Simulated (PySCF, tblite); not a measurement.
**C7H12BF: geometry, infrared bands and NMR shifts**

What infrared bands and NMR shifts should C7H12BF (`C=C(C)B[C@@H]1CC[C@@H]1F`) show?

Programs: tblite 0.8.0 and PySCF 2.14.0, with density-fitted response routines of our own. Each step states its level of theory. These are calculated values for one molecule in the gas phase, unless marked as measured. Atoms count from 0, in the outputs and in this text.

### 1 Starting geometry

21 atoms, charge 0, multiplicity 1; geometry from: force field or distance geometry start.

Bonds of the start (Å): C0–C1 1.36, C1–C2 1.50, C1–B3 1.57, B3–C4 1.60, C4–C5 1.53, C5–C6 1.52, C6–C7 1.53, C7–F8 1.39, C7–C4 1.53, C0–H9 1.09, C0–H10 1.08, C2–H11 1.12, C2–H12 1.12, C2–H13 1.11, B3–H14 1.18, C4–H15 1.12, C5–H16 1.11, C5–H17 1.12, C6–H18 1.11, C6–H19 1.11, C7–H20 1.11.

### 2 Optimising the geometry with GFN2-xTB

Job settings and geometry (Å):

```
{"job": {"kind": "relax", "xc": "GFN2-xTB", "basis": "xTB"}, "charge": 0, "multiplicity": 1}
C      2.812600    -1.383100     0.273200
C      1.848800    -0.430200     0.290900
C      2.217100     1.004300     0.055200
B      0.346700    -0.845800     0.517800
C     -0.843200     0.228400     0.509800
C     -2.249400    -0.369000     0.613100
C     -2.605700     0.216700    -0.748900
C     -1.196900     0.795500    -0.872000
F     -0.506600     0.205300    -1.927700
H      2.558600    -2.429500     0.434100
H      3.840400    -1.124400     0.092400
H      1.905400     1.288300    -0.977200
H      1.676400     1.665000     0.786500
H      3.302800     1.185700     0.164500
H      0.088700    -1.980200     0.739200
H     -0.688500     1.039300     1.262500
H     -2.833600     0.093000     1.442700
H     -2.282600    -1.486100     0.614400
H     -2.827000    -0.569900    -1.494000
H     -3.380500     1.005400    -0.670000
H     -1.192300     1.908300    -0.909900
```

The run is started by

```bash
$ OMP_NUM_THREADS=1 python probes_run.py task.json out
```

One launch serves the whole session: the jobs run in the order shown.

**Question.** This job is followed by: GFN2-xTB harmonic vibrations, gas phase; GIAO PBE0/pcSseg-1 NMR shielding, non-relativistic, gas phase. Predict these results of the whole session: strongest single infrared mode (GFN2-xTB); zero-point energy (GFN2-xTB); 13C shifts against TMS (PBE0/pcSseg-1); 1H shifts against TMS (PBE0/pcSseg-1, means over atoms taken as alike); 11B shifts against BF3·OEt2 (PBE0/pcSseg-1); 19F shifts against CFCl3 (PBE0/pcSseg-1); surface potential, least and greatest.

As calculated:

| quantity | value |
| --- | --- |
| strongest single infrared mode (GFN2-xTB) | 2632 cm⁻¹, 115 km/mol |
| zero-point energy (GFN2-xTB) | 108.6 kcal/mol |
| 13C shifts against TMS (PBE0/pcSseg-1) | 162.3, 154.3, 95.2, 43.5, 33.5, 26.2, 20.5 ppm |
| 1H shifts against TMS (PBE0/pcSseg-1, means over atoms taken as alike) | 7.25, 6.68, 6.34, 5.54, 2.81, 2.56, 2.45, 2.32, 2.14, 2.00 ppm |
| 11B shifts against BF3·OEt2 (PBE0/pcSseg-1) | 79.6 ppm |
| 19F shifts against CFCl3 (PBE0/pcSseg-1) | -178.4 ppm |
| surface potential, least and greatest | -1.07 V and 0.83 V |

What this shows: Relaxing lowered the energy by 0.293 eV in 114 steps; the close pair that moved most is C2–H12, from 1.124 to 1.089 Å. All 57 modes are real, so the xTB geometry is a minimum. The strongest single mode, at 2632 cm⁻¹, moves mainly H14. Unscaled tight-binding wavenumbers are off by several per cent, some by more. Its intensities can rank the bands wrongly. The most deshielded carbon is C1 (fully substituted alkene carbon), at 162.3 ppm: the olefinic region. At PBE0/pcSseg-1: Shielding is most anisotropic at C1 (span 279 ppm, paramagnetic term -236 ppm). At PBE0/pcSseg-1, counted by nearest atom on the grid, the HOMO lies on C0, C1 about 34 % each, the LUMO on B3 39 %; C0 21 %.

Wall-clock times with 21 atoms in the input: PBE0/pcSseg-1 NMR shielding in PySCF, 91 s, on one thread of Arm Neoverse N1. The times give a sense of scale. The hosts were shared, so the times are rough.
